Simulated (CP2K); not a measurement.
**CH6AlOSi (SMILES [CH3][Al][O][SiH3]) at MNDOD**

Aim: the energy difference between two shapes of CH6AlOSi at MNDOD, from 2 runs. 

The results are computed with CP2K 2026.2.

2 further runs of the same task are left out: 2 set aside as unsound or not needed.

## (1) Starting point

CH6AlOSi: 10 atoms, total charge 0, spin state doublet. As SMILES, `[CH3][Al][O][SiH3]`. The coordinates come from a PBE0-D4/def2-TZVP relaxation. This is one conformer, not always the lowest.

Bond lengths: C1–Al2 1.967 Å, Al2–O3 1.696 Å, O3–Si4 1.625 Å, C1–H5 1.095 Å, C1–H6 1.095 Å, C1–H7 1.091 Å, Si4–H8 1.489 Å, Si4–H9 1.487 Å, Si4–H10 1.488 Å. Some angles: C1–Al2–O3 116.4°, Al2–O3–Si4 163.5°, Al2–C1–H5 108.9°, Al2–C1–H6 109.0°, Al2–C1–H7 113.2°, O3–Si4–H8 111.1°, O3–Si4–H9 110.0°, O3–Si4–H10 110.0°, H5–C1–H6 107.8°, H5–C1–H7 108.9°.

## (2) A single-point energy at MNDOD

Input file molecule.inp:

```
&FORCE_EVAL
   METHOD QS
   &DFT
      MULTIPLICITY 2
      SPIN_POLARIZED T
      &QS
         METHOD MNDOD
         EPS_DEFAULT 1.0E-10
         &SE
            &COULOMB
               CUTOFF [angstrom] 50
               RC_RANGE [angstrom] 0
            &END COULOMB
            &EXCHANGE
               CUTOFF [angstrom] 50
               RC_RANGE [angstrom] 0
            &END EXCHANGE
         &END SE
      &END QS
      &POISSON
         PERIODIC NONE
         POISSON_SOLVER ANALYTIC
      &END POISSON
      &SCF
         SCF_GUESS ATOMIC
         EPS_SCF 1.0E-07
         MAX_SCF 150
         ADDED_MOS 2
         &DIAGONALIZATION
            ALGORITHM STANDARD
         &END DIAGONALIZATION
         &MIXING
            METHOD DIRECT_P_MIXING
            ALPHA 0.4
         &END MIXING
      &END SCF
      &PRINT
         &MOMENTS
            PERIODIC F
            REFERENCE COM
            MAX_MOMENT 1
         &END MOMENTS
         &MO ON
            ENERGIES T
            OCCUPATION_NUMBERS T
            NDIGITS 6
            &EACH
               QS_SCF 0
            &END EACH
            ADD_LAST NUMERIC
         &END MO
         &HIRSHFELD OFF
         &END HIRSHFELD
      &END PRINT
   &END DFT
   &SUBSYS
      &CELL
         ABC 14.7 17.6 16.7
         PERIODIC NONE
      &END CELL
      &COORD
         C      0.243800     1.981800    -1.341400
         Al     1.086500     0.300600    -0.766100
         O      0.194200    -0.660700     0.309100
         Si    -0.287900    -1.859400     1.294000
         H     -0.701000     1.751800    -1.844500
         H      0.014800     2.586100    -0.457700
         H      0.869800     2.566000    -2.016900
         H      0.686800    -2.984600     1.283800
         H     -1.611000    -2.377800     0.854700
         H     -0.413000    -1.355000     2.687900
      &END COORD
      &TOPOLOGY
         &CENTER_COORDINATES
         &END CENTER_COORDINATES
      &END TOPOLOGY
   &END SUBSYS
&END FORCE_EVAL

&GLOBAL
   PROJECT molecule
   RUN_TYPE ENERGY
   PRINT_LEVEL MEDIUM
&END GLOBAL
```

The run is started by

```
$ OMP_NUM_THREADS=1 cp2k.psmp -i molecule.inp > molecule.out 2>&1
```

The program printed:

```text
CP2K| version string:                                       CP2K version 2026.2
[...]
 GLOBAL| Method name                                                        CP2K
[...]
 GLOBAL| Run type                                                         ENERGY
[...]
                             - Atoms:                                         10
[...]
                             - Spherical basis functions:                     32
[...]
 Number of electrons:                                                         12
[...]
     1 P_Mix/Diag. 0.40E+00    0.0     0.40704507       -18.4068888615 -1.84E+01
[...]
    25 DIIS/Diag.  0.24E-06    0.0     0.00000009       -24.7078774418 -9.34E-13
  *** SCF run converged in    25 steps ***
  Core-core repulsion energy [eV]:                           1182.14067357199337
  Core Hamiltonian energy [eV]:                             -1056.30784337735145
  Two-electron integral energy [eV]:                        -1596.33673508662559
  Electronic energy [eV]:                                   -1854.47621092066424
  Total energy [eV]:                                         -672.33553734867110
  Atomic reference energy [eV]:                               668.77494992553102
  Heat of formation [kcal/mol]:                               -82.10910308646675
[...]
 SE_DIPOLE| Moment [Debye]         -1.14387332      -0.92652248       1.18305669
 SE_DIPOLE| Derivative [a.u.]       0.00000000       0.00000000       0.00000000
 ENERGY| Total FORCE_EVAL ( QS ) energy [hartree]            -24.707877441767039
[...]
```

Run time: 0.94 s. Hardware: 1 thread of Intel Xeon 6975P-C (Granite Rapids), shared host; peak memory 0.19 GiB.

## (3) The distorted shape, same level

Input file gas.inp:

```
&GLOBAL
    PROJECT gas
    RUN_TYPE ENERGY
    PRINT_LEVEL MEDIUM
&END GLOBAL

&FORCE_EVAL
    METHOD QUICKSTEP
    &DFT
        CHARGE 0
        MULTIPLICITY 2
        SPIN_POLARIZED T
        &QS
            METHOD MNDOD
            EPS_DEFAULT 1.0E-10
            &SE
                &COULOMB
                    CUTOFF [angstrom] 50
                    RC_RANGE [angstrom] 0
                &END COULOMB
                &EXCHANGE
                    CUTOFF [angstrom] 50
                    RC_RANGE [angstrom] 0
                &END EXCHANGE
            &END SE
        &END QS
        &POISSON
            PERIODIC NONE
            POISSON_SOLVER ANALYTIC
        &END POISSON
        &SCF
            SCF_GUESS ATOMIC
            EPS_SCF 1.0E-07
            MAX_SCF 150
            ADDED_MOS 2
            &DIAGONALIZATION
                ALGORITHM STANDARD
            &END DIAGONALIZATION
            &MIXING
                METHOD DIRECT_P_MIXING
                ALPHA 0.4
            &END MIXING
        &END SCF
        &PRINT
            &MOMENTS
                PERIODIC F
                REFERENCE COM
                MAX_MOMENT 1
            &END MOMENTS
            &MO ON
                ENERGIES T
                OCCUPATION_NUMBERS T
                NDIGITS 6
                &EACH
                    QS_SCF 0
                &END EACH
                ADD_LAST NUMERIC
            &END MO
            &HIRSHFELD OFF
            &END HIRSHFELD
        &END PRINT
    &END DFT
    &SUBSYS
        # vacuum box
        &CELL
            ABC [angstrom] 14.7 17.7 16.8
            PERIODIC NONE
        &END CELL
        &COORD
            C      0.295575     1.937773    -1.382674
            Al     1.025250     0.237804    -0.772494
            O      0.199104    -0.701859     0.307810
            Si    -0.222826    -1.913213     1.397217
            H     -0.745249     1.785035    -1.834420
            H      0.084441     2.692673    -0.529117
            H      0.835653     2.611449    -2.063903
            H      0.678132    -3.055758     1.330945
            H     -1.628790    -2.378238     0.842806
            H     -0.407904    -1.323763     2.701698
        &END COORD
        &TOPOLOGY
            &CENTER_COORDINATES
            &END CENTER_COORDINATES
        &END TOPOLOGY
    &END SUBSYS
&END FORCE_EVAL
```

The run is started by

```
$ OMP_NUM_THREADS=1 cp2k.psmp -i gas.inp > gas.out 2>&1
```

The program printed:

```text
CP2K| version string:                                       CP2K version 2026.2
[...]
 GLOBAL| Method name                                                        CP2K
[...]
 GLOBAL| Run type                                                         ENERGY
[...]
                             - Atoms:                                         10
[...]
                             - Spherical basis functions:                     32
[...]
 Number of electrons:                                                         12
[...]
     1 P_Mix/Diag. 0.40E+00    0.0     0.43119091       -18.4851496683 -1.85E+01
[...]
    26 DIIS/Diag.  0.26E-07    0.0     0.00000008       -24.6962585357 -1.78E-14
  *** SCF run converged in    26 steps ***
  Core-core repulsion energy [eV]:                           1169.94977521546048
  Core Hamiltonian energy [eV]:                             -1053.97746518954068
  Two-electron integral energy [eV]:                        -1575.98336172455333
  Electronic energy [eV]:                                   -1841.96914605181723
  Total energy [eV]:                                         -672.01937083635676
  Atomic reference energy [eV]:                               668.77494992553102
  Heat of formation [kcal/mol]:                               -74.81812952873614
[...]
 SE_DIPOLE| Moment [Debye]         -1.28103545      -0.09686543      -0.04968461
 SE_DIPOLE| Derivative [a.u.]       0.00000000       0.00000000       0.00000000
 ENERGY| Total FORCE_EVAL ( QS ) energy [hartree]            -24.696258535724592
[...]
```

Wall time 0.9 s (1 thread of Intel Xeon 6975P-C (Granite Rapids), shared host); peak memory 0.18 GiB.

## (4) Outcome

At MNDOD:

| quantity | value |
| --- | --- |
| first shape: total energy | -24.70788 Eh |
| first shape: dipole moment | 1.89 D |
| first shape: HOMO energy (highest over α and β) | -8.25 eV |
| first shape: LUMO energy (lowest over α and β) | -0.05 eV |
| first shape: heat of formation | -82.1 kcal/mol |
| distorted shape: total energy | -24.69626 Eh |
| distorted shape: dipole moment | 1.29 D |
| distorted shape: HOMO energy (highest over α and β) | -7.95 eV |
| distorted shape: LUMO energy (lowest over α and β) | 0.27 eV |
| distorted shape: heat of formation | -74.8 kcal/mol |
| energy change with the atoms displaced | 0.316 eV |

What this shows: With the atoms displaced the energy rises by 0.32 eV (7.3 kcal/mol). The first shape isn't relaxed at this level, so the change isn't measured from a minimum.
